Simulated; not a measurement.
This script for vertical energies of changing the electron count of CH₅NSSi, SMILES NC1[SiH2]S1 with the program, Python API holds a mistake.

`ip_ch5nssi.py`:
```python
# -*- coding: utf-8 -*-
"""Vertical ionisation energy and electron affinity of CH5NSSi."""

import dft


def energy(molecule, charge=0, unpaired=0):
    calc = (
        molecule.calculation()
        .basis(gaussian="def2-SVPD")
        .functional("PBE")
    )
    if charge:
        calc = calc.charge(charge)
    if unpaired:
        calc = calc.spin("collinear", total=unpaired)
    report = calc.run(threads=1).report
    if report["published_state_doubts"]:
        print("  doubts:", report["published_state_doubts"])
    return report["free_energy_ev"]

geometry = (
    dft.Crystal.molecule()
    .atom("N", (0.1411, 1.4403, 0.4437))
    .atom("C", (0.2598, 0.2959, -0.4224))
    .atom("Si", (0.2603, -1.3956, 0.2645))
    .atom("S", (-1.1482, -0.341, -0.9155))
    .atom("H", (-0.7787, 1.3857, 0.9402))
    .atom("H", (-0.073, 2.3159, -0.1643))
    .atom("Xx", (1.0293, 0.434, -1.2012))
    .atom("H", (0.7738, -2.516, -0.5762))
    .atom("H", (-0.3759, -1.6654, 1.6142))
)

# total-energy differences at one geometry
parent = energy(geometry, 0, 0)
cation = energy(geometry, 1, 1)
print(f"E(N)   = {parent:.5f} eV")
print(f"E(N-1) = {cation:.5f} eV  (1 unpaired)")
print(f"vertical ionisation energy {cation - parent:.3f} eV")
anion = energy(geometry, -1, 1)
print(f"E(N+1) = {anion:.5f} eV  (1 unpaired)")
print(f"vertical electron affinity {parent - anion:.3f} eV" + ("" if anion < parent else " (unbound in this basis)"))
print(f"fundamental gap IP - EA = {cation + anion - 2 * parent:.3f} eV")
```

```console
$ python ip_ch5nssi.py
Traceback (most recent call last):
  File "ip_ch5nssi.py", line 30, in <module>
    .atom("Xx", (1.0293, 0.434, -1.2012))
     ~~~~^^^^^^^^^^^^^^^^^^^^^^^^^^^^^^^^
  ...
dft.errors.InputError: .atom('Xx', …): `Xx` is not an element symbol (H … Og, case-exact)
$ echo $?
1
```
(Library frames cut from the traceback.)

Why does it end like this?

The fault: the element symbol isn't valid. Mended:

```diff
--- before
+++ after
@@ -29,3 +29,3 @@
     .atom("H", (-0.073, 2.3159, -0.1643))
-    .atom("Xx", (1.0293, 0.434, -1.2012))
+    .atom("H", (1.0293, 0.434, -1.2012))
     .atom("H", (0.7738, -2.516, -0.5762))
```

With that change:

```console
$ python ip_ch5nssi.py
E(N)   = -21300.66542 eV
E(N-1) = -21292.50863 eV  (1 unpaired)
vertical ionisation energy 8.157 eV
E(N+1) = -21300.14528 eV  (1 unpaired)
vertical electron affinity -0.520 eV (unbound in this basis)
fundamental gap IP - EA = 8.677 eV
```

Caveats:
- Total energies depend on the basis set; only differences at equal settings carry meaning.
- The geometry is a force-field or estimated start, not a minimum of this method, and the basis set is short of its limit. All parts are taken at fixed geometry, without zero-point energy. At an unrelaxed start these energies can be a whole eV from those at the minimum, and a small affinity can change sign.
- A negative electron affinity means that the anion is unbound here; its size hangs on the basis and tends to about zero as the basis grows, and so does its part in any gap built on it.
- Finished in 27 s on 1 thread of Arm Neoverse V2, with other jobs on the host, peak memory 0.32 GiB.
